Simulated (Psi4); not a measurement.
**CHFGaN (SMILES N#[C][GaH][F]) at TPSSh/cc-pVDZ**

Aim: the energy change on altering one bond length of CHFGaN at TPSSh/cc-pVDZ, from 2 runs. 

Program for the calculation: Psi4 1.11.

## (1) The molecule

The species is CHFGaN (5 atoms), meant as a singlet with charge 0. SMILES: `N#[C][GaH][F]`. The shape is that of a PBE0-D4/def2-TZVP optimisation.

Bond lengths: N1–C2 1.152 Å, C2–Ga3 1.931 Å, Ga3–F4 1.741 Å, Ga3–H5 1.539 Å. Angles: N1–C2–Ga3 177.5°, C2–Ga3–F4 112.3°, C2–Ga3–H5 127.5°, F4–Ga3–H5 120.2°.

## (2) A single-point energy at TPSSh/cc-pVDZ

The input, input.dat:

```
memory 2.2 GB

molecule m {
  0 1
  N      1.214000    -1.657200     1.266000
  C      0.641000    -0.864700     0.656300
  Ga    -0.259700     0.519000    -0.345500
  F     -1.724700    -0.053500    -1.092600
  H      0.179200     1.982700    -0.525600
  symmetry c1
  no_reorient
  no_com
}

set globals {
  basis cc-pVDZ
  puream true
  e_convergence 1e-09
  d_convergence 1e-08
  scf_type pk
  dft_radial_points 99
  dft_spherical_points 590
}

e, wfn = energy("tpssh", return_wfn=True)
oeprop(wfn, "LOWDIN_CHARGES", "QUADRUPOLE", "DIPOLE")
```

Command:

```
$ psi4 input.dat output.dat -n 1
```

output.dat:

```text
[...]
  Running in c1 symmetry.
[...]
  Nuclear repulsion =  224.030503645129642
[...]
  Multiplicity = 1
[...]
  Nalpha       = 27
  Nbeta        = 27
[...]
    Number of basis functions: 74
[...]
   @RKS iter   1: -2117.47397299814520   -3.35458e+00   1.47600e-02 DIIS/ADIIS
[...]
   @RKS iter  12: -2118.13250093102124    1.81899e-12   2.11729e-09 DIIS
[...]
    Orbital Energies [Eh]
    ---------------------
    Doubly Occupied:
       1A   -372.399276     2A    -45.833890     3A    -40.561359
       4A    -40.556940     5A    -40.556445     6A    -24.595392
       7A    -14.280270     8A    -10.156449     9A     -5.521667
      10A     -3.806182    11A     -3.796592    12A     -3.794186
      13A     -1.129864    14A     -0.895529    15A     -0.864528
      16A     -0.862367    17A     -0.859764    18A     -0.857143
      19A     -0.851548    20A     -0.530903    21A     -0.431565
      22A     -0.393300    23A     -0.378777    24A     -0.364837
      25A     -0.343624    26A     -0.338687    27A     -0.335010
[...]
  @RKS Final Energy: -2118.13250093102124
   => Energetics <=
    Nuclear Repulsion Energy =            224.0305036451296417
    One-Electron Energy =               -3393.5575336982424233
    Two-Electron Energy =                1139.9896406458940419
    DFT Exchange-Correlation Energy =     -88.5951115238024869
    Empirical Dispersion Energy =           0.0000000000000000
    VV10 Nonlocal Energy =                  0.0000000000000000
    Total Energy =                      -2118.1325009310212408
[...]
 Multipole Moments:
 ------------------------------------------------------------------------------------
     Multipole            Electronic (a.u.)      Nuclear  (a.u.)        Total (a.u.)
 ------------------------------------------------------------------------------------
 L = 1.  Multiply by 2.5417464519 to convert [e a0] to [Debye]
 Dipole X            :         20.9346121          -20.8810957            0.0535164
 Dipole Y            :         -0.3714695            1.5148045            1.1433350
 Dipole Z            :         15.3040661          -15.6274681           -0.3234021
 Magnitude           :                                                    1.1893981
 L = 2.  Multiply by 1.3450342976 to convert [e a0^2] to [Debye ang]
 Quadrupole XX       :       -176.0592628          148.8278701          -27.2313927
 Quadrupole XY       :         74.1704785          -72.8536229            1.3168556
[...]
```

It took 21 s on 1 thread of Intel Xeon 6975P-C (Granite Rapids), shared host; peak memory 1.7 GiB.

## (3) The distorted shape, same level

The input, calc.py:

```python
import psi4

psi4.set_memory(2200000000)
psi4.set_num_threads(1)
psi4.core.set_output_file('psi4.out', False)

molecule = psi4.geometry("""
0 1
N      2.16969850    -3.54661909     2.44345178
C      1.08688543    -2.04901114     1.29128577
Ga    -0.61519089     0.56580290    -0.60184187
F     -3.38363966    -0.51606531    -2.01365625
H      0.33863892     3.74675999    -0.99324005
units bohr
symmetry c1
""")

psi4.set_options({
    'basis': 'cc-pVDZ',
    'puream': True,
    'e_convergence': 1e-09,
    'd_convergence': 1e-08,
    'scf_type': 'pk',
    'dft_radial_points': 99,
    'dft_spherical_points': 590,
})

e_tot, wfn = psi4.energy("TPSSH", molecule=molecule, return_wfn=True)
psi4.oeprop(wfn, "MULLIKEN_CHARGES", "WIBERG_LOWDIN_INDICES", "QUADRUPOLE")
print(f'total energy {e_tot:.8f} hartree = {e_tot * 27.211386:.5f} eV')
for k, v in sorted(psi4.core.scalar_variables().items()):
    print(f'{k:45s} {v:18.10f}')
```

Command:

```
$ python calc.py
```

psi4.out (excerpt; [...] marks lines left out):

```text
[...]
  Running in c1 symmetry.
[...]
  Nuclear repulsion =  222.430219757176758
[...]
  Multiplicity = 1
[...]
  Nalpha       = 27
  Nbeta        = 27
[...]
    Number of basis functions: 74
[...]
   @RKS iter   1: -2117.41004395596565   -3.38174e+00   1.48418e-02 ADIIS/DIIS
[...]
   @RKS iter  12: -2118.12149307428945   -1.81899e-12   1.42181e-09 DIIS
[...]
  @RKS Final Energy: -2118.12149307428945
   => Energetics <=
    Nuclear Repulsion Energy =            222.4302197571767579
    One-Electron Energy =               -3390.2115456717660891
    Two-Electron Energy =                1138.2157238105235137
    DFT Exchange-Correlation Energy =     -88.5558909702239987
    Empirical Dispersion Energy =           0.0000000000000000
    VV10 Nonlocal Energy =                  0.0000000000000000
    Total Energy =                      -2118.1214930742894467
[...]
 Multipole Moments:
 ------------------------------------------------------------------------------------
     Multipole            Electronic (a.u.)      Nuclear  (a.u.)        Total (a.u.)
 ------------------------------------------------------------------------------------
 L = 1.  Multiply by 2.5417464519 to convert [e a0] to [Debye]
 Dipole X            :         -2.0503125            2.0858440            0.0355314
 Dipole Y            :          2.1106965           -1.0828798            1.0278167
 Dipole Z            :         -1.9553619            1.6566970           -0.2986650
 Magnitude           :                                                    1.0709204
 L = 2.  Multiply by 1.3450342976 to convert [e a0^2] to [Debye ang]
 Quadrupole XX       :       -168.2806107          141.0296908          -27.2509199
 Quadrupole XY       :         73.1787596          -71.4953182            1.6834414
[...]
  Mulliken Charges: (a.u.)
   Center  Symbol    Alpha    Beta     Spin     Total
       1     N     3.54441  3.54441  0.00000 -0.08881
       2     C     3.05881  3.05881  0.00000 -0.11762
       3    GA    15.19179 15.19179  0.00000  0.61641
       4     F     4.67368  4.67368  0.00000 -0.34736
       5     H     0.53131  0.53131  0.00000 -0.06262
   Total alpha = 27.00000, Total beta = 27.00000, Total charge =  0.00000
  Wiberg Bond Indices using Orthogonal Lowdin Orbitals:
[...]
```

On the terminal:

```text
total energy -2118.12149307 hartree = -57637.02154 eV
CURRENT ENERGY                                  -2118.1214930743
CURRENT REFERENCE ENERGY                        -2118.1214930743
DD SOLVATION ENERGY                                 0.0000000000
DFT FUNCTIONAL TOTAL ENERGY                     -2118.1214930743
DFT TOTAL ENERGY                                -2118.1214930743
DFT VV10 ENERGY                                     0.0000000000
DFT XC ENERGY                                     -88.5558909702
GRID ELECTRONS ALPHA                               26.9999992049
GRID ELECTRONS BETA                                26.9999992049
GRID ELECTRONS TOTAL                               53.9999984097
NUCLEAR REPULSION ENERGY                          222.4302197572
ONE-ELECTRON ENERGY                             -3390.2115456718
PCM POLARIZATION ENERGY                             0.0000000000
PE ENERGY                                           0.0000000000
SCF ITERATION ENERGY                            -2118.1214930743
SCF ITERATIONS                                     12.0000000000
SCF TOTAL ENERGY                                -2118.1214930743
TWO-ELECTRON ENERGY                              1138.2157238105
XC GRID RADIAL POINTS                              99.0000000000
XC GRID SPHERICAL POINTS                          590.0000000000
XC GRID TOTAL POINTS                           280364.0000000000
```

Wall time 20 s (1 thread of Intel Xeon 6975P-C (Granite Rapids), shared host); peak memory 1.7 GiB.

## (4) Outcome

At TPSSh/cc-pVDZ:

| quantity | value |
| --- | --- |
| first shape: total energy | -2118.13250 Eh |
| first shape: dipole moment | 3.02 D |
| first shape: HOMO energy | -9.12 eV |
| first shape: LUMO energy | -2.76 eV |
| first shape: HOMO–LUMO gap | 6.36 eV |
| distorted shape: total energy | -2118.12149 Eh |
| distorted shape: dipole moment | 2.72 D |
| distorted shape: HOMO energy | -9.01 eV |
| distorted shape: LUMO energy | -2.79 eV |
| distorted shape: HOMO–LUMO gap | 6.21 eV |
| energy change with the Ga3–H5 bond stretched from 1.539 to 1.770 Å | 0.300 eV |

With the Ga3–H5 bond stretched from 1.539 to 1.770 Å the energy rises by 0.30 eV (28.9 kJ/mol). The first shape isn't relaxed at this level, so the change isn't measured from a minimum. Mulliken charges (distorted shape) run from -0.35 on F4 to +0.62 on Ga3; they depend strongly on the basis.
